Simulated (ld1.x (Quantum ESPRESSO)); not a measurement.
# A PAW potential for niobium, from input to tests

Do these settings give a usable potential? It is generated, then checked for transferability, scattering, ghosts and hardness.

Method: ld1.x (Quantum ESPRESSO) 7.5, PBE, scalar-relativistic.

## 1. Starting point

Typed settings, in words:

* element: niobium (Nb, Z = 41)
* type: PAW
* frozen core: [Ar] 3d10
* valence charge: 13
* reference configuration: 4s2 4p6 4d4 5s1 5p0
* partial waves: 4s (bound): rcut 1.50, rcutus 1.80 bohr; 5s (bound): rcut 1.50, rcutus 1.80 bohr; 4p (bound): rcut 1.75, rcutus 2.05 bohr; 5p (bound, empty): rcut 1.75, rcutus 2.05 bohr; 4d (bound): rcut 1.55, rcutus 1.70 bohr; 4d channel at 0.3 Ry: rcut 1.55, rcutus 1.70 bohr
* local potential: all-electron potential smoothed inside 1.45 bohr (lloc = -1)
* core correction: a·sin(br)/r model core, default radius (core density twice the valence density)
* augmentation charge: PSQ, inside the norm-conserving radii

## 2. Generating the potential

The input, Nb.in:

```
 &input
   title='Nb', zed=41., rel=1, dft='PBE', iswitch=3,
   config='[Kr] 4d4 5s1 5p0',
   nld=3, rlderiv=2.25, eminld=-6.0, emaxld=5.0, deld=0.02
 /
 &inputp
   pseudotype=3, lpaw=.true., tm=.true., lloc=-1, rcloc=1.45,
   nlcc=.true.,
   which_augfun='PSQ', rmatch_augfun_nc=.true.,
   file_pseudopw='Nb.UPF', file_wfcaegen='ae.wfc', file_wfcncgen='nc.wfc', file_beta='beta', file_chi='chi', file_wfcusgen='us.wfc'
 /
6
4S  1  0   2.00   0.00  1.50  1.80  0.0
5S  2  0   1.00   0.00  1.50  1.80  0.0
4P  2  1   6.00   0.00  1.75  2.05  0.0
5P  3  1   0.00   0.00  1.75  2.05  0.0
4D  3  2   4.00   0.00  1.55  1.70  0.0
4D  3  2   0.00   0.30  1.55  1.70  0.0
 &test
   configts(1)='4s2 4p6 4d4 5s1 5p0'
 /
```

Command:

```sh
$ ld1.x < Nb.in > Nb.out
```

The output, Nb.out (without the banner and most projector matrices):

```text
     Program LD1 v.7.5
     --------------------------- All-electron run ----------------------------

     Nb
     scalar relativistic calculation

     atomic number is 41.00
     dft =PBE   lsd =0 sic =0 latt =0  beta=0.20 tr2=1.0E-14
     Exchange-correlation= PBE
                           (   1   4   3   4   0   0   0)
     mesh =1227 r(mesh) = 100.62774 a.u. xmin = -7.00 dx = 0.01250
     1 Ry =  13.60569312 eV, c = 137.03599908

     n l     nl                  e(Ry)          e(Ha)          e(eV)
     1 0     1S 1( 2.00)     -1382.4059      -691.2029    -18808.5898
     2 0     2S 1( 2.00)      -193.3636       -96.6818     -2630.8458
     2 1     2P 1( 6.00)      -172.6539       -86.3269     -2349.0758
     3 0     3S 1( 2.00)       -32.2625       -16.1312      -438.9531
     3 1     3P 1( 6.00)       -25.4924       -12.7462      -346.8419
     4 0     4S 1( 2.00)        -4.2918        -2.1459       -58.3934
     4 1     4P 1( 6.00)        -2.5372        -1.2686       -34.5207
     3 2     3D 1(10.00)       -14.4271        -7.2136      -196.2913
     4 2     4D 1( 4.00)        -0.2234        -0.1117        -3.0401
     5 0     5S 1( 1.00)        -0.2927        -0.1463        -3.9817
     5 1     5P 1( 0.00)        -0.0816        -0.0408        -1.1108

     final scf error:  2.7E-15 reached in  33 iterations

     Etot =   -7639.229153 Ry,   -3819.614576 Ha, -103937.007546 eV

     Ekin =    7865.606760 Ry,    3932.803380 Ha,  107017.031802 eV
     Encl =  -18404.451792 Ry,   -9202.225896 Ha, -250405.323176 eV
     Eh   =    3136.952470 Ry,    1568.476235 Ha,   42680.412646 eV
     Exc  =    -237.336591 Ry,    -118.668295 Ha,   -3229.128818 eV

     normalization and overlap integrals

     s(1S/1S) =  1.000000  <r> =   0.0361  <r2> =    0.0018  r(max) =   0.0235
     s(2S/2S) =  1.000000  <r> =   0.1580  <r2> =    0.0294  r(max) =   0.1335
     s(2P/2P) =  1.000000  <r> =   0.1377  <r2> =    0.0232  r(max) =   0.1066
     s(3S/3S) =  1.000000  <r> =   0.4432  <r2> =    0.2251  r(max) =   0.3961
     s(3P/3P) =  1.000000  <r> =   0.4458  <r2> =    0.2314  r(max) =   0.3912
     s(4S/4S) =  1.000000  <r> =   1.1592  <r2> =    1.5246  r(max) =   1.0371
     s(4P/4P) =  1.000000  <r> =   1.3033  <r2> =    1.9519  r(max) =   1.1179
     s(3D/3D) =  1.000000  <r> =   0.4330  <r2> =    0.2261  r(max) =   0.3325
     s(4D/4D) =  1.000000  <r> =   2.2153  <r2> =    6.2771  r(max) =   1.4902
     s(5S/5S) =  1.000000  <r> =   3.7295  <r2> =   16.0135  r(max) =   3.0769
     s(5P/5P) =  1.000000  <r> =   5.4740  <r2> =   35.3447  r(max) =   4.2585

     ------------------------ End of All-electron run ------------------------

     --------------------- Generating PAW atomic setup --------------------

      Generating local potential from pseudized AE potential:
      Matching radius rcloc =   1.4500

      Local pseudo, rcloc= 1.435 Estimated cut-off energy=    12.11 Ry

      Computing core charge for nlcc:

       r > 0.76 : true rho core
       r < 0.76 : rho core = a sin(br)/r    a=  23.57  b=   3.57

      Integrated core pseudo-charge :   6.38
      Wfc-us  4S rcutus= 1.798  Estimated cut-off energy=    16.79 Ry
      Wfc-us  5S rcutus= 1.798  Estimated cut-off energy=    33.55 Ry
      Wfc-us  4P rcutus= 2.037  Estimated cut-off energy=    20.43 Ry
      Wfc-us  5P rcutus= 2.037  Estimated cut-off energy=    37.60 Ry
      Wfc-us  4D rcutus= 1.710  Estimated cut-off energy=    38.37 Ry
      Wfc-us  4D rcutus= 1.710  Estimated cut-off energy=    39.66 Ry

     Required augmentation: PSQ   radius:    2.050000

     Q pseudized with Bessel functions
     Expected ecutrho=     173.2625 due to l1=  2   l2=  2

     Estimated PAW energy = -333.522164 Ryd

     The PAW screened D coefficients
    10.91141     4.43380     0.00000     0.00000     0.00000     0.00000
     4.43380     1.71934     0.00000     0.00000     0.00000     0.00000
     0.00000     0.00000     0.91329     0.85351     0.00000     0.00000
     0.00000     0.00000     0.85351     0.30985     0.00000     0.00000
     0.00000     0.00000     0.00000     0.00000     0.19001     0.15889
     0.00000     0.00000     0.00000     0.00000     0.15889     0.13436

     The PAW descreened D coefficients (US)
     1.57114    -2.53935     0.00000     0.00000     0.00000     0.00000
    -2.53935    -0.39628     0.00000     0.00000     0.00000     0.00000
     0.00000     0.00000     3.37032     0.00023     0.00000     0.00000
     0.00000     0.00000     0.00023    -0.49587     0.00000     0.00000
     0.00000     0.00000     0.00000     0.00000     0.61168     0.51214
     0.00000     0.00000     0.00000     0.00000     0.51214     0.43284

     ------------------- End of pseudopotential generation -------------------

     [... the all-electron block is printed once more ...]


     Computing logarithmic derivative in   2.23714
     Computing logarithmic derivative in   2.23714
     Computing the partial wave expansion
     R is outside the sphere for l=    0 j= 0.00
     R is outside the sphere for l=    0 j= 0.00
     R is outside the sphere for l=    1 j= 0.00
     R is outside the sphere for l=    1 j= 0.00
     R is outside the sphere for l=    2 j= 0.00
     R is outside the sphere for l=    2 j= 0.00

     ---------------------- Testing the pseudopotential ----------------------

     Nb
     scalar relativistic calculation

     atomic number is 41.00   valence charge is 13.00
     dft = SLA  PW   PBX  PBC   lsd =0 sic =0 latt =0  beta=0.20 tr2=1.0E-14
     mesh =1227 r(mesh) = 100.62774 xmin = -7.00 dx = 0.01250

     n l     nl             e AE (Ry)        e PS (Ry)    De AE-PS (Ry)
     1 0     4S   1( 2.00)       -4.29183       -4.29182       -0.00001
     2 1     4P   1( 6.00)       -2.53723       -2.53722       -0.00001
     3 2     4D   1( 4.00)       -0.22345       -0.22344       -0.00001
     2 0     5S   1( 1.00)       -0.29265       -0.29265       -0.00000
     3 1     5P   1( 0.00)       -0.08164       -0.08164       -0.00000

     eps = 7.4E-15  iter =  7

     Etot =   -7639.229153 Ry,   -3819.614576 Ha, -103937.007546 eV
     Etotps =  -333.522153 Ry,    -166.761076 Ha,   -4537.800060 eV

     Ekin =     162.607328 Ry,      81.303664 Ha,    2212.385406 eV
     Encl =    -351.578051 Ry,    -175.789026 Ha,   -4783.463074 eV
     Ehrt =      92.785153 Ry,      46.392576 Ha,    1262.406314 eV
     Ecxc =    -237.336582 Ry,    -118.668291 Ha,   -3229.128706 eV
     (Ecc =     -14.445431 Ry,      -7.222716 Ha,    -196.540104 eV)

     ---------------------- End of pseudopotential test ----------------------
```

Wall time 1.9 s (1 thread of Neoverse-V2, shared host). (Generation and the later configuration tests together.)

Partial waves on a coarse radial grid (AE all-electron, PS pseudo):

```csv
r (bohr),4s AE,4s PS
0.103,0.3692,0.2489
0.205,-0.1354,0.4845
0.308,-0.5612,0.7015
0.410,-0.4577,0.8871
0.513,-0.0757,1.0380
0.615,0.3420,1.1473
0.718,0.6854,1.2152
0.820,0.9142,1.2413
0.923,1.0390,1.2294
1.025,1.0776,1.1849
1.128,1.0545,1.1136
1.230,0.9917,1.0243
1.332,0.9064,0.9240
1.435,0.8098,0.8186
1.538,0.7115,0.7151
1.640,0.6179,0.6188
1.743,0.5304,0.5305
1.845,0.4523,0.4523
1.948,0.3825,0.3825
2.050,0.3223,0.3223
2.153,0.2699,0.2699
2.255,0.2255,0.2255
2.358,0.1875,0.1875
2.460,0.1557,0.1557
2.562,0.1291,0.1291
2.665,0.1066,0.1066
```

## 3. Transferability test

The input, Nb.test.in:

```
 &input
   title='Nb', zed=41., rel=1, dft='PBE', iswitch=2,
   config='[Kr] 4d4 5s1 5p0'
 /
 &test
   file_pseudo='Nb.UPF', nconf=8,
   configts(1)='4s2 4p6 4d4 5s1 5p0',
   configts(2)='4s2 4p6 4d4 5s0 5p0',
   configts(3)='4s2 4p6 4d3 5s0 5p0',
   configts(4)='4s2 4p6 4d2 5s0 5p0',
   configts(5)='4s2 4p6 4d1 5s0 5p0',
   configts(6)='4s2 4p6 4d4 5s0.5 5p0',
   configts(7)='4s2 4p6 4d3 5s2 5p0',
   configts(8)='4s2 4p6 4d3 5s1 5p1'
 /
```

Command:

```sh
$ ld1.x < Nb.test.in > Nb.test.out
```

Nb.test.out, the pseudopotential blocks:

```text
     ---------------------- Testing the pseudopotential ----------------------

     Nb
     scalar relativistic calculation

     atomic number is 41.00   valence charge is 13.00
     dft =SLA  PW   PBX  PBC   lsd =0 sic =0 latt =0  beta=0.20 tr2=1.0E-14
     mesh =1227 r(mesh) = 100.62774 xmin = -7.00 dx = 0.01250

     n l     nl             e AE (Ry)        e PS (Ry)    De AE-PS (Ry)
     1 0     4S   1( 2.00)       -4.29183       -4.29182       -0.00001
     2 1     4P   1( 6.00)       -2.53723       -2.53722       -0.00001
     3 2     4D   1( 4.00)       -0.22345       -0.22344       -0.00001
     2 0     5S   1( 1.00)       -0.29265       -0.29265       -0.00000
     3 1     5P   1( 0.00)       -0.08164       -0.08164       -0.00000

     eps = 7.3E-15  iter =  7

     Etot =   -7639.229153 Ry,   -3819.614576 Ha, -103937.007546 eV
     Etotps =  -333.522153 Ry,    -166.761076 Ha,   -4537.800060 eV

     Ekin =     162.607328 Ry,      81.303664 Ha,    2212.385406 eV
     Encl =    -351.578051 Ry,    -175.789026 Ha,   -4783.463073 eV
     Ehrt =      92.785153 Ry,      46.392576 Ha,    1262.406314 eV
     Ecxc =    -237.336582 Ry,    -118.668291 Ha,   -3229.128706 eV
     (Ecc =     -14.445431 Ry,      -7.222716 Ha,    -196.540104 eV)

     ---------------------- End of pseudopotential test ----------------------

     ---------------------- Testing the pseudopotential ----------------------

     Nb
     [...]
     n l     nl             e AE (Ry)        e PS (Ry)    De AE-PS (Ry)
     1 0     4S   1( 2.00)       -4.76327       -4.76357        0.00031
     2 1     4P   1( 6.00)       -3.01133       -3.01153        0.00020
     3 2     4D   1( 4.00)       -0.68415       -0.68418        0.00003
     2 0     5S   1( 0.00)       -0.69244       -0.69242       -0.00002
     3 1     5P   1( 0.00)       -0.42277       -0.42276       -0.00001

     eps = 9.0E-15  iter = 13

     Etot =   -7638.741336 Ry,   -3819.370668 Ha, -103930.370459 eV
     Etotps =  -333.034249 Ry,    -166.517125 Ha,   -4531.161795 eV
     dEtot_ae =       0.487817 Ry
     dEtot_ps =       0.487903 Ry,   Delta E=      -0.000087 Ry

     [...]
     ---------------------- End of pseudopotential test ----------------------

     ---------------------- Testing the pseudopotential ----------------------

     Nb
     [...]
     n l     nl             e AE (Ry)        e PS (Ry)    De AE-PS (Ry)
     1 0     4S   1( 2.00)       -5.57804       -5.57738       -0.00067
     2 1     4P   1( 6.00)       -3.81260       -3.81212       -0.00048
     3 2     4D   1( 3.00)       -1.40379       -1.40362       -0.00018
     2 0     5S   1( 0.00)       -1.24362       -1.24361       -0.00002
     3 1     5P   1( 0.00)       -0.89815       -0.89824        0.00009

     eps = 4.8E-15  iter = 22

     Etot =   -7637.709395 Ry,   -3818.854697 Ha, -103916.330190 eV
     Etotps =  -332.002371 Ry,    -166.001185 Ha,   -4517.122373 eV
     dEtot_ae =       1.519758 Ry
     dEtot_ps =       1.519782 Ry,   Delta E=      -0.000024 Ry

     [...]
     ---------------------- End of pseudopotential test ----------------------

     ---------------------- Testing the pseudopotential ----------------------

     Nb
     [...]
     n l     nl             e AE (Ry)        e PS (Ry)    De AE-PS (Ry)
     1 0     4S   1( 2.00)       -6.53694       -6.53383       -0.00311
     2 1     4P   1( 6.00)       -4.75007       -4.74766       -0.00242
     3 2     4D   1( 2.00)       -2.24874       -2.24751       -0.00123
     2 0     5S   1( 0.00)       -1.87832       -1.87806       -0.00025
     3 1     5P   1( 0.00)       -1.46106       -1.46137        0.00031

     eps = 8.0E-15  iter = 13

     Etot =   -7635.892190 Ry,   -3817.946095 Ha, -103891.605858 eV
     Etotps =  -330.185753 Ry,    -165.092876 Ha,   -4492.406025 eV
     dEtot_ae =       3.336963 Ry
     dEtot_ps =       3.336400 Ry,   Delta E=       0.000563 Ry

     [...]
     ---------------------- End of pseudopotential test ----------------------

     ---------------------- Testing the pseudopotential ----------------------

     Nb
     [...]
     n l     nl             e AE (Ry)        e PS (Ry)    De AE-PS (Ry)
     1 0     4S   1( 2.00)       -7.60329       -7.59570       -0.00760  !
     2 1     4P   1( 6.00)       -5.78884       -5.78228       -0.00656  !
     3 2     4D   1( 1.00)       -3.19116       -3.18708       -0.00408
     2 0     5S   1( 0.00)       -2.57904       -2.57840       -0.00063
     3 1     5P   1( 0.00)       -2.09353       -2.09420        0.00068

     eps = 1.4E-15  iter = 28

     Etot =   -7633.179652 Ry,   -3816.589826 Ha, -103854.699896 eV
     Etotps =  -327.475559 Ry,    -163.737780 Ha,   -4455.531965 eV
     dEtot_ae =       6.049501 Ry
     dEtot_ps =       6.046593 Ry,   Delta E=       0.002907 Ry

     [...]
     ---------------------- End of pseudopotential test ----------------------

     ---------------------- Testing the pseudopotential ----------------------

     Nb
     [...]
     n l     nl             e AE (Ry)        e PS (Ry)    De AE-PS (Ry)
     1 0     4S   1( 2.00)       -4.51500       -4.51516        0.00016
     2 1     4P   1( 6.00)       -2.76193       -2.76204        0.00011
     3 2     4D   1( 4.00)       -0.44328       -0.44329        0.00001
     2 0     5S   1( 0.50)       -0.48563       -0.48562       -0.00001
     3 1     5P   1( 0.00)       -0.24426       -0.24425       -0.00001

     eps = 3.1E-15  iter = 13

     Etot =   -7639.035245 Ry,   -3819.517623 Ha, -103934.369304 eV
     Etotps =  -333.328206 Ry,    -166.664103 Ha,   -4535.161285 eV
     dEtot_ae =       0.193907 Ry
     dEtot_ps =       0.193946 Ry,   Delta E=      -0.000039 Ry

     [...]
     ---------------------- End of pseudopotential test ----------------------

     ---------------------- Testing the pseudopotential ----------------------

     Nb
     [...]
     n l     nl             e AE (Ry)        e PS (Ry)    De AE-PS (Ry)
     1 0     4S   1( 2.00)       -4.47089       -4.46995       -0.00094
     2 1     4P   1( 6.00)       -2.70592       -2.70520       -0.00072
     3 2     4D   1( 3.00)       -0.34067       -0.34052       -0.00015
     2 0     5S   1( 2.00)       -0.34423       -0.34427        0.00004
     3 1     5P   1( 0.00)       -0.10730       -0.10734        0.00004

     eps = 4.4E-15  iter = 23

     Etot =   -7639.267089 Ry,   -3819.633544 Ha, -103937.523696 eV
     Etotps =  -333.560319 Ry,    -166.780160 Ha,   -4538.319339 eV
     dEtot_ae =      -0.037936 Ry
     dEtot_ps =      -0.038166 Ry,   Delta E=       0.000230 Ry

     [...]
     ---------------------- End of pseudopotential test ----------------------

     ---------------------- Testing the pseudopotential ----------------------

     Nb
     [...]
     n l     nl             e AE (Ry)        e PS (Ry)    De AE-PS (Ry)
     1 0     4S   1( 2.00)       -4.56664       -4.56575       -0.00090
     2 1     4P   1( 6.00)       -2.80161       -2.80087       -0.00074
     3 2     4D   1( 3.00)       -0.42590       -0.42569       -0.00022
     2 0     5S   1( 1.00)       -0.40176       -0.40176        0.00001
     3 1     5P   1( 1.00)       -0.15257       -0.15259        0.00002

     eps = 7.0E-15  iter = 21

     Etot =   -7639.024018 Ry,   -3819.512009 Ha, -103934.216552 eV
     Etotps =  -333.317226 Ry,    -166.658613 Ha,   -4535.011883 eV
     dEtot_ae =       0.205134 Ry
     dEtot_ps =       0.204927 Ry,   Delta E=       0.000207 Ry

     [...]
     ---------------------- End of pseudopotential test ----------------------
```

Excitation and ionisation energies from 4s2 4p6 4d4 5s1 5p0, with the error of the potential.

| valence configuration | charge | ΔE all-electron (eV) | error AE − PS (meV) |
| --- | --- | --- | --- |
| 4s2 4p6 4d4 5s0 5p0 | +1 | 6.637 | -1.2 |
| 4s2 4p6 4d3 5s0 5p0 | +2 | 20.677 | -0.3 |
| 4s2 4p6 4d2 5s0 5p0 | +3 | 45.402 | +7.7 |
| 4s2 4p6 4d1 5s0 5p0 | +4 | 82.308 | +40 |
| 4s2 4p6 4d4 5s0.5 5p0 | +0.5 | 2.638 | -0.5 |
| 4s2 4p6 4d3 5s2 5p0 | 0 | -0.516 | +3.1 |
| 4s2 4p6 4d3 5s1 5p1 | 0 | 2.791 | +2.8 |

## 4. Scattering by logarithmic derivatives

Taken from the files of the generation run. The phase is arctan(r·u′/u) with u = r·R, unwrapped, with energies in Ry. A pole is an energy at which the radial function vanishes at the test radius. The pseudo phase is shifted by a multiple of π to meet the all-electron one at the reference energy. Levels narrower than the energy grid can be missing from the poles. Left out: p, where the overlap operator is not positive , so their phases aren't trusted. The last column is the largest difference on the grid between −1 and +1 Ry.

| channel | radius (bohr) | reference (Ry) | poles AE | poles PS | window around the reference with phases within 0.05 rad (Ry) | largest difference near zero (rad) |
| --- | --- | --- | --- | --- | --- | --- |
| s | 2.24 | -0.29 | -4.08 | -4.08 | the whole range | 0.001 |
| d | 2.24 | -0.22 | 0.99 | 0.99 | below 4.4 | 0.000 |

Phases (rad) along the scan:

```csv
E (Ry),s AE,s PS,d AE,d PS
-6.00,1.330,1.331,1.383,1.383
-5.48,1.292,1.292,1.373,1.373
-4.96,1.193,1.193,1.362,1.362
-4.44,-0.505,-0.505,1.348,1.348
-3.92,-1.640,-1.640,1.331,1.331
-3.40,-1.735,-1.734,1.310,1.310
-2.88,-1.783,-1.783,1.281,1.281
-2.36,-1.824,-1.824,1.239,1.239
-1.84,-1.868,-1.868,1.172,1.172
-1.32,-1.925,-1.925,1.042,1.042
-0.80,-2.004,-2.004,0.681,0.680
-0.28,-2.132,-2.132,-0.546,-0.546
0.24,-2.368,-2.368,-1.299,-1.299
0.76,-2.855,-2.854,-1.517,-1.517
1.28,-3.593,-3.590,-1.623,-1.623
1.80,-4.094,-4.091,-1.697,-1.697
2.32,-4.336,-4.333,-1.765,-1.766
2.84,-4.466,-4.464,-1.842,-1.844
3.36,-4.546,-4.544,-1.949,-1.954
3.88,-4.601,-4.599,-2.134,-2.150
4.40,-4.642,-4.639,-2.535,-2.589
4.92,-4.674,-4.672,-3.357,-3.467
```

## 5. Plane-wave convergence, by spherical Bessel functions

This step uses the generator's waves and projectors in a separate script. Basis: spherical Bessel functions vanishing at 20 bohr, q² up to the cutoff; potential fixed at the reference.

No cutoffs are read. The overlap operator is not positive in p (lowest eigenvalue -0.121), so the test is not defined there. The ghost test is not conclusive.

## 6. Results

```
                                                quantity                             value
                                                 cutoffs                    not determined
                                            bound ghosts                    not determined
                            largest test error (AE − PS)  +40 meV, for 4s2 4p6 4d1 5s0 5p0
largest phase difference near zero energy, channels read                         0.001 rad
         lowest eigenvalue of the overlap (Bessel basis)                        -0.121 (p)
               density cutoff estimated by the generator                            173 Ry
```

What this shows: The overlap operator is not positive definite in p, so a plane-wave run would break down once the basis is large enough. The worst unpolarised test, 4s2 4p6 4d1 5s0 5p0, is off by 40 meV on 82.3 eV; by total energies transferability rates as fair. That test lies far up in energy; among those under 40 eV, nearer to bonding, the largest error is 3.1 meV. No cutoffs are read. Ghosts could not be judged. Near zero energy the phases of the channels with partial waves that could be evaluated agree within 0.001 rad.
